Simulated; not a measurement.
# Si3Ge2C5: a trial structure relaxed

The task: take a trial cell of Si3Ge2C5 to zero force and stress.

Method: DFT PBE, scalar-relativistic, plane waves, PAW.

## (1) The starting structure

It takes space group P3m1 (No. 156, trigonal). Conventional cell: a = 3.472 Å, b = 3.472 Å, c = 14.200 Å, α = 90.00°, β = 90.00°, γ = 120.00°. Si (site symmetry 3m) is surrounded by 4 C at 2.13 Å. Si (site symmetry 3m) has 4 C at 2.13 to 2.14 Å as nearest neighbours. Ge (site symmetry 3m) has 4 C at 2.12 to 2.13 Å as nearest neighbours. Ge (site symmetry 3m) is surrounded by 4 C at 2.13 Å. C (site symmetry 3m) has 3 Ge at 2.12 Å and 1 Si at 2.14 Å as nearest neighbours. C (site symmetry 3m) has 4 Si at 2.13 Å as nearest neighbours. C (site symmetry 3m) has 3 Si at 2.13 Å and 1 Ge at 2.13 Å as nearest neighbours. Only part of the 10 independent sites is listed.

Coordinates:

```
CELL_PARAMETERS angstrom
3.47176 0.00000 0.00000
-1.73588 3.00663 0.00000
0.00000 0.00000 14.20031
ATOMIC_POSITIONS crystal
Si 0.00000 0.00000 0.39973
Si 0.00000 0.00000 0.80008
Si 0.66667 0.33333 0.19991
Ge 0.33333 0.66667 0.00008
Ge 0.33333 0.66667 0.59978
C 0.00000 0.00000 0.95044
C 0.66667 0.33333 0.35002
C 0.33333 0.66667 0.15011
C 0.00000 0.00000 0.54973
C 0.33333 0.66667 0.75011
```

The start is an ordering of an alloy on its end members' structure types: elements ordered on the sites of the SiC type, Si/Ge on Si (P3m1, No. 156).

## (2) A first look at the guess

input.yaml reads:

```yaml
crystal:
  lattice:
    - [3.47176299, 0.0, 0.0]
    - [-1.73588149, 3.00663494, 0.0]
    - [0.0, 0.0, 14.20031097]
  atoms:
    - { symbol: Si, position: [0.0, 0.0, 0.3997325] }
    - { symbol: Si, position: [0.0, 0.0, 0.80007768] }
    - { symbol: Si, position: [0.66666667, 0.33333333, 0.19990902] }
    - { symbol: Ge, position: [0.33333333, 0.66666667, 8.288e-05] }
    - { symbol: Ge, position: [0.33333333, 0.66666667, 0.59978169] }
    - { symbol: C, position: [0.0, 0.0, 0.95044398] }
    - { symbol: C, position: [0.66666667, 0.33333333, 0.35002157] }
    - { symbol: C, position: [0.33333333, 0.66666667, 0.1501115] }
    - { symbol: C, position: [0.0, 0.0, 0.54972738] }
    - { symbol: C, position: [0.33333333, 0.66666667, 0.75011176] }
basis:
  ecutwfc: 420
kpoints:
  mp_grid: { grid: [6, 6, 2] }
hamiltonian:
  xc: pbe
scf:
  occupations: { method: gaussian, width: 0.1 }
  lower_state_search: "off"
output:
  forces: true
  stress: true
  eigenvalues: true
```

Command:

```
> dft run input.yaml --threads 1 --pin off --max-ram 2560MiB --backend cpu --events-out ev --progress --plain --runs-dir out
```

Output, shortened:

```text
[...]
SCF converged after 8 iterations
Free energy (F): -11746.772761 eV
[...]
E sigma→0 (E₀):  -11746.772761 eV
Fermi energy:    7.485034 eV
[...]
--- Forces (eV/Å), atoms counted from 1 ---
  atom   1  Si     0.00000000     0.00000000     0.02380641
  atom   2  Si     0.00000000     0.00000000     0.01983439
  atom   3  Si     0.00000000     0.00000000     0.07416129
  atom   4  Ge     0.00000000     0.00000000    -0.05565610
  atom   5  Ge     0.00000000     0.00000000    -0.11359998
  atom   6  C     -0.00000000     0.00000000    -0.82410178
  atom   7  C     -0.00000000     0.00000000     0.00484722
  atom   8  C     -0.00000000    -0.00000000     0.85406805
[...]
--- Stress (GPa, compression-positive) ---
      -30.229796      -0.000000      -0.000000
       -0.000000     -30.229796       0.000000
       -0.000000       0.000000     -29.971977
  P = ⅓ Tr σ = -30.1439 GPa (-301.439 kbar)
--- Band table (eV; the first three rows and the last of 14) ---
[...]
```

Run time: 14 s. Hardware: 1 thread of Intel Xeon at 2.50GHz (Skylake/Cascade Lake), shared host; peak memory 0.39 GiB.

From the probe: pressure -30.1 GPa, largest force 0.89 eV/Å, gap on this mesh 1.67 eV. A cheap, loose relaxation comes first.

(Continued in part 2 of 3.)
